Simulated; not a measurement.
# H₂ on a two-dimensional sheet of SiC of the honeycomb type: a line through an energy map, part 3 of 4

One line of a two-coordinate grid on H₂ on a two-dimensional sheet of SiC of the honeycomb type (8 atoms of substrate and one adsorbate in a 2 × 2 cell): distance H9-H10 is varied, at height of the H2 axis above the plane of C1 = 1.41 Å.

DFT PBE+D3(BJ), scalar-relativistic, plane waves, PAW.

## Step 8: Variant: mp_grid.shift [0.5, 0.5, 0.0]

Contents of input.yaml:

```yaml
crystal:
  lattice:
    - [6.1824279993, -1.0e-10, 0.0]
    - [-3.0912139996, 5.3541397045, 0.0]
    - [0.0, 0.0, 18.0]
  atoms:
    - { symbol: C, position: [0.1666666667, 0.3333333333, 0.2222222222] }
    - { symbol: C, position: [0.1666666667, 0.8333333333, 0.2222222222] }
    - { symbol: C, position: [0.6666666667, 0.3333333333, 0.2222222222] }
    - { symbol: C, position: [0.6666666667, 0.8333333333, 0.2222222222] }
    - { symbol: Si, position: [0.3333333333, 0.1666666667, 0.2222222222] }
    - { symbol: Si, position: [0.3333333333, 0.6666666667, 0.2222222222] }
    - { symbol: Si, position: [0.8333333333, 0.1666666667, 0.2222222222] }
    - { symbol: Si, position: [0.8333333333, 0.6666666667, 0.2222222222] }
    - { symbol: H, position: [0.3790928095, 0.5, 0.3005555556] }
    - { symbol: H, position: [0.6209071905, 0.5, 0.3005555556] }
basis:
  ecutwfc: 420
kpoints:
  mp_grid: { grid: [6, 6, 1], shift: [0.5, 0.5, 0.0] }
hamiltonian:
  xc: pbe
  dispersion: d3bj
scf:
  occupations: { method: gaussian, width: 0.05 }
output:
  forces: true
  eigenvalues: true
efield:
  axis: 3
  dipole_correction: true
  ramp_width: 0.04
```

On the command line:

```bash
> dft run input.yaml --threads 1 --pin off --max-ram 3072MiB --backend cpu --events-out ev --progress --plain --runs-dir out
```

The program printed:

```text
Warning: crystal.symmetry: narrowed to the stabiliser of the k-point mesh — unitary ops 2 → 1; excluded 1 operation that carries a point of the 6×6×1 mesh (shift [0.5, 0.5, 0]) off the mesh (the run samples exactly the mesh kpoints.mp_grid names, as under crystal.symmetry.detect: false, and its converged state has the mesh's symmetry, not the crystal's; ε∞, the Born charges and the force constants of a linear response (`dielectric:` by the response, `phonons.method: dfpt`) are averaged over those of the crystal's operations that the state keeps within a tolerance, where `mesh_tensors`, `unaveraged_element` or `gamma_mean_max_change_ev_ang2` stands beside them; a row that `dielectric.field_direction` solves alone is averaged likewise, with nothing beside; a Γ-centred mesh of equal divisions is mapped onto itself by every operation and keeps the whole group, as does a half-shifted one under kpoints.further_shifts: images)
Warning: RAYON_NUM_THREADS=1 ignored (pool sized by the plan → 1); use --threads N
Engine: dft, x86_64-unknown-linux-gnu
Pseudopotentials: kind: paw
Pseudopotential: C, paw, valence charge 4, recommended cutoff 420 eV (normal), C.paw
Pseudopotential: Si, paw, valence charge 4, recommended cutoff 420 eV (normal), Si.paw
Pseudopotential: H, paw, valence charge 1, recommended cutoff 420 eV (normal), H.paw
Functional definition: PBE
  parameter kappa = 0.804
  parameter beta = 0.06672455060314922
  exchange = pbe_x(kappa = kappa, mu = beta*pi^2/3)
  correlation = pbe_c(beta = beta)
Crystal: 10 atoms, lattice volume = 595.828 Å³
Basis set: ecut = 420 eV, 11647 PW (Γ), exchange–correlation on 90×90×250 points (8 copies of the dense FFT grid, shifted against one another)
Bands: 27, of which v1, the nominal top of the filled ones, is band 17 counted from 1 (16 counted from 0)
Symmetry: 1 space group operations
k-points: 18 of 36 (time reversal used)
Non-local potential: C, projectors of the file, l = 0: 2, l = 1: 2, l = 2: 1
Non-local potential: Si, projectors of the file, l = 0: 2, l = 1: 2, l = 2: 2
Non-local potential: H, projectors of the file, l = 0: 2, l = 1: 1
PAW form: soft (Blöchl's): semilocal exchange-correlation on the pseudo side does not see the compensation charge
PAW one-centre angular grid: C, 110 points (default); XC on 64 Gauss nodes
PAW one-centre angular grid: Si, 110 points (default); XC on 64 Gauss nodes
PAW one-centre angular grid: H, 110 points (default); XC on 64 Gauss nodes
Initial density: superposition of atomic densities (neutral atoms: chi_scale 0, normalization atom), corrected by the library's trained network
Initial wavefunctions: pseudopotential atomic-orbital guess
Functional: x = pbe(κ = 0.804, μ = 0.2195149727645171), c = pbe(β = 0.06672455060314922)
SCF iter   1: F=—  HF=-3574.074128 eV  |F-HF|=—  |Δ(HF+E_count)|=         —  Δρ=2.86e-3  dr2=6.82e-2  ethr=1.77e-3  p=-0.089 e·Å  D=-2.71e-2 V/Å  ΔV_dip=0.49 eV  dr2_dipole=9.76e-4  V_vac-E_F(+/−)=4.34/3.85 eV  ⟨swp⟩=8.0  Hψ=3196  notcnv=0  defer=17
efield: sawtooth ramp at fractional position 0.7414 (placed from the atoms, in the widest stretch of the axis that holds none; the zero of the levels goes with the place), width 0.0400; the density the first Hamiltonian is built on has a dipole p = -0.089 e·Å; the dipole correction subtracts the counter field D = -2.71e-2 V/Å, which shifts the + side's vacuum level by +0.49 eV against the − side's; the planar-averaged density in the ramp window peaks in size at 5.9e-6 e/Å³
preconditioner: auto → Resta (q_TF=auto, 1.693 Å⁻¹)  ε∞=1.8  [insulator: Δε(μ)=0.883 eV  Ē_g=10.188 eV  σ=0.050 eV  W_gap=1.00  n_scr=50 (ndim 8)  ℏωp=8.9 eV  f_vac=0.721  D(μ)=0.00/eV (n_scr^D=0)  ε∞_Penn≈1.8  vacuum switching on, ρ_ref=7.5e-3 e/Å³]
SCF iter   2: F=—  HF=-3574.070362 eV  |F-HF|=—  |Δ(HF+E_count)|=   3.77e-3  Δρ=1.36e-3  dr2=1.22e-2  ethr=2.01e-4  p=-0.067 e·Å  D=-2.02e-2 V/Å  ΔV_dip=0.36 eV  dr2_dipole=4.35e-5  V_vac-E_F(+/−)=4.26/3.90 eV  ⟨swp⟩=3.3  Hψ=995  notcnv=0  defer=70
SCF iter   3: F=—  HF=-3574.074542 eV  |F-HF|=—  |Δ(HF+E_count)|=   4.18e-3  Δρ=5.77e-4  dr2=3.07e-3  ethr=3.59e-5  p=-0.077 e·Å  D=-2.33e-2 V/Å  ΔV_dip=0.42 eV  dr2_dipole=9.92e-5  V_vac-E_F(+/−)=4.24/3.82 eV  ⟨swp⟩=2.7  Hψ=794  notcnv=0  defer=70
SCF iter   4: F=—  HF=-3574.074810 eV  |F-HF|=—  |Δ(HF+E_count)|=   2.68e-4  Δρ=1.51e-4  dr2=1.46e-4  ethr=9.02e-6  p=-0.071 e·Å  D=-2.15e-2 V/Å  ΔV_dip=0.39 eV  dr2_dipole=1.43e-6  V_vac-E_F(+/−)=4.24/3.85 eV  ⟨swp⟩=2.4  Hψ=727  notcnv=0  defer=70
SCF iter   5: F=—  HF=-3574.074892 eV  |F-HF|=—  |Δ(HF+E_count)|=   8.18e-5  Δρ=7.36e-5  dr2=4.45e-5  ethr=4.29e-7  p=-0.072 e·Å  D=-2.19e-2 V/Å  ΔV_dip=0.39 eV  dr2_dipole=2.87e-8  V_vac-E_F(+/−)=4.24/3.85 eV  ⟨swp⟩=2.0  Hψ=732  notcnv=0  defer=70
SCF iter   6: F=—  HF=-3574.074878 eV  |F-HF|=—  |Δ(HF+E_count)|=   1.35e-5  Δρ=1.86e-5  dr2=2.41e-6  ethr=1.31e-7  p=-0.072 e·Å  D=-2.19e-2 V/Å  ΔV_dip=0.39 eV  dr2_dipole=8.42e-9  V_vac-E_F(+/−)=4.24/3.85 eV  ⟨swp⟩=2.3  Hψ=740  notcnv=0  defer=70
SCF iter   7: F=—  HF=-3574.074880 eV  |F-HF|=—  |Δ(HF+E_count)|=   1.56e-6  Δρ=1.28e-5  dr2=1.82e-6  ethr=7.08e-9  p=-0.072 e·Å  D=-2.19e-2 V/Å  ΔV_dip=0.39 eV  dr2_dipole=1.20e-8  V_vac-E_F(+/−)=4.24/3.85 eV  ⟨swp⟩=2.0  Hψ=694  notcnv=0  defer=70
SCF iter   8: F=-3574.074880 eV  HF=-3574.074880 eV  |F-HF|=6.25e-8  |Δ(HF+E_count)|=   9.22e-8  Δρ=2.79e-6  dr2=5.39e-8  ethr=2.94e-10  p=-0.072 e·Å  D=-2.19e-2 V/Å  ΔV_dip=0.39 eV  dr2_dipole=1.58e-11  V_vac-E_F(+/−)=4.24/3.85 eV  ⟨swp⟩=17.9  Hψ=3414  notcnv=0
SCF 1 converged in 8 iterations: F = -3574.074880 eV  dr2 = 5.39e-8
SCF converged after 8 iterations
Free energy (F): -3574.074880 eV
Harris-Foulkes:  -3574.074880 eV  (|F-HF|=6.25e-8)
Internal energy: -3574.074880 eV  (E = F + TS)
E sigma→0 (E₀):  -3574.074880 eV
Fermi energy:    -1.884547 eV
Dipole field:    D = -0.021919 V/Å  (p = -0.072174 e·Å, saw-weighted, corrected)
Work function:   Φ+ = 4.2425 eV   Φ− = 3.8479 eV
Levels:          The Fermi level and band energies are counted from a zero that moves with the ramp; work functions are not
--- Per-component energies (eV) ---
  E_band       = -300.275909
  E_kinetic    = 553.905211
  E_local      = -7906.281910  (includes V_loc(G=0)·N_el)
  E_nonlocal   = 214.216859
  E_hartree    = 3662.396851
  E_xc         = -431.618761
  E_vxc        = -448.952551  (∫ρ·V_xc dr)
  E_paw        = -2448.985633  (= ΣΔE_a)
  E_vpaw       = -37.491979  (= ΣTr[D̂ρ^β])
  E_aug_tail   = -0.001955  (compensation charges beyond the density's cutoff)
  E_efield     = 0.000791  (sawtooth field / dipole correction)
  E_vefield    = -0.462003  (∫n·V_field dr)
  E_ewald      = 2783.443944
  E_disp       = -1.150277  (pairwise vdW)
  E_smearing   = -0.000000  (= −TS)
  E_closure    = 0.000000  (closes the sum)
  Σ components = -3574.074880   (vs F -3574.074880, Δ=0.00e0)
--- Forces (eV/Å), atoms counted from 1 ---
  atom   1  C     -0.07167707    -0.24543928    -0.49633038
  atom   2  C      0.00025165     0.00962468     0.01857875
  atom   3  C      0.07168328    -0.24510234    -0.49554746
  atom   4  C      0.00088632     1.17202868    -1.02013042
  atom   5  Si    -0.00024783    -0.60001442    -0.37493429
  atom   6  Si     0.28992585     0.54418825     0.33521163
  atom   7  Si     0.00015740    -0.96442402    -0.53178636
  atom   8  Si    -0.29044099     0.54472366     0.33427894
  atom   9  H      1.82795881    -0.10786776     1.11566939
  atom  10  H     -1.82845093    -0.10770703     1.11499032
  max |Σ_I F_I| component: 4.65e-5 eV/Å
--- Band table (eV; the first three rows and the last of 18) ---
  k-point 0: bands = ["-17.1395", "-14.6078", "-14.4175", "-14.0004", "-11.4716", "-11.0682", "-10.9078", "-8.0821", "-6.8828", "-6.4539", "-6.2940", "-5.2769", "-5.1401", "-4.8087", "-4.6747", "-4.0557", "-3.3036", "-1.2181", "-0.5972", "-0.1915", "0.4021", "0.6265", "0.7668", "1.4443", "2.1802", "2.2568", "2.6888"]
  k-point 1: bands = ["-16.8669", "-15.1928", "-14.7677", "-14.0159", "-10.9936", "-10.3702", "-9.9353", "-8.1151", "-7.6040", "-7.0048", "-6.2902", "-6.1321", "-5.5087", "-5.2994", "-5.0550", "-4.1442", "-2.6990", "-0.9598", "-0.0609", "0.5213", "0.8248", "1.0328", "1.4714", "1.9317", "2.3757", "2.5588", "2.9997"]
  k-point 2: bands = ["-16.4577", "-15.8651", "-14.8658", "-14.0439", "-10.4722", "-9.7935", "-8.9716", "-8.4285", "-7.9193", "-7.5749", "-7.1219", "-6.0674", "-5.9387", "-5.5267", "-5.2624", "-4.2042", "-2.3155", "-0.7771", "0.2622", "0.8631", "1.2743", "1.3866", "2.0242", "2.3546", "2.4726", "2.8633", "2.9864"]
  k-point 17: bands = ["-16.6374", "-15.6890", "-14.6966", "-14.0391", "-10.8249", "-10.0751", "-9.1665", "-8.4537", "-7.7071", "-7.2062", "-6.8082", "-6.3075", "-5.8936", "-5.3739", "-4.8078", "-4.1562", "-2.6581", "-1.0933", "-0.0801", "0.6072", "0.9900", "1.5739", "2.0395", "2.3017", "2.5944", "2.7776", "2.9701"]
```

Wall time 15 s (1 thread of Intel Xeon 6975P-C (Granite Rapids), shared host); peak memory 0.73 GiB.

| run | ending | energy change | gap (eV) | force (eV/Å) | cycles | time |
| --- | --- | --- | --- | --- | --- | --- |
| step 7 | converged | 0 | 0.78 | 2.15 | 8 | 13 s |
| variant | converged | 0.0 meV/atom | 0.86 | 2.14 | 8 | 15 s |

Changing the k-point mesh moves the energy by 0.0 meV/atom, and the gap on the mesh goes from 0.78 to 0.86 eV. The energy is not variational in the mesh, so the sign tells nothing. A gap read on a mesh depends on which points the mesh holds, and a coarse mesh shifts the density too.

## Step 9: The run at (1.849 Å, 1.41 Å)

Contents of input.yaml:

```yaml
crystal:
  lattice:
    - [6.1824279993, -1.0e-10, 0.0]
    - [-3.0912139996, 5.3541397045, 0.0]
    - [0.0, 0.0, 18.0]
  atoms:
    - { symbol: C, position: [0.1666666667, 0.3333333333, 0.2222222222] }
    - { symbol: C, position: [0.1666666667, 0.8333333333, 0.2222222222] }
    - { symbol: C, position: [0.6666666667, 0.3333333333, 0.2222222222] }
    - { symbol: C, position: [0.6666666667, 0.8333333333, 0.2222222222] }
    - { symbol: Si, position: [0.3333333333, 0.1666666667, 0.2222222222] }
    - { symbol: Si, position: [0.3333333333, 0.6666666667, 0.2222222222] }
    - { symbol: Si, position: [0.8333333333, 0.1666666667, 0.2222222222] }
    - { symbol: Si, position: [0.8333333333, 0.6666666667, 0.2222222222] }
    - { symbol: H, position: [0.3504632808, 0.5, 0.3005555556] }
    - { symbol: H, position: [0.6495367192, 0.5, 0.3005555556] }
basis:
  ecutwfc: 420
kpoints:
  mp_grid: { grid: [6, 6, 1] }
hamiltonian:
  xc: pbe
  dispersion: d3bj
scf:
  occupations: { method: gaussian, width: 0.05 }
output:
  forces: true
  eigenvalues: true
efield:
  axis: 3
  dipole_correction: true
  ramp_width: 0.04
```

On the command line:

```bash
> dft run input.yaml --threads 1 --pin off --max-ram 3072MiB --backend cpu --events-out ev --progress --plain --runs-dir out
```

The program printed, shortened:

```text
[...]
SCF converged after 8 iterations
Free energy (F): -3573.672481 eV
[...]
E sigma→0 (E₀):  -3573.672480 eV
Entropy (-TS):   -0.000001 eV (-0.000 meV/atom)
Fermi energy:    -1.802157 eV
Dipole field:    D = -0.024443 V/Å  (p = -0.080484 e·Å, saw-weighted, corrected)
Work function:   Φ+ = 4.1905 eV   Φ− = 3.7504 eV
[...]
  atom   2  C      0.00000000     0.04949102    -0.07543362
  atom   3  C     -0.09155339    -0.31866877    -0.44052873
  atom   4  C      0.00000000     1.08195370    -0.94560755
  atom   5  Si    -0.00000000    -0.91330654    -0.51110329
  atom   6  Si     0.35664415     0.63463403     0.86995127
  atom   7  Si    -0.00000000    -1.17314833    -0.63048343
  atom   8  Si    -0.35664415     0.63463403     0.86995127
[...]
--- Band table (eV; the first three rows and the last of 13) ---
[... band rows left out ...]
[...]
```

Run time: 10 s. Hardware: 1 thread of Intel Xeon 6975P-C (Granite Rapids), shared host; peak memory 0.68 GiB.

Read from this run: gap on the mesh 0.27 eV (a mesh can miss band crossings, so it may be none); dipole along +c -0.080 e·Å per cell.

(Part 3 of 4 ends here.)
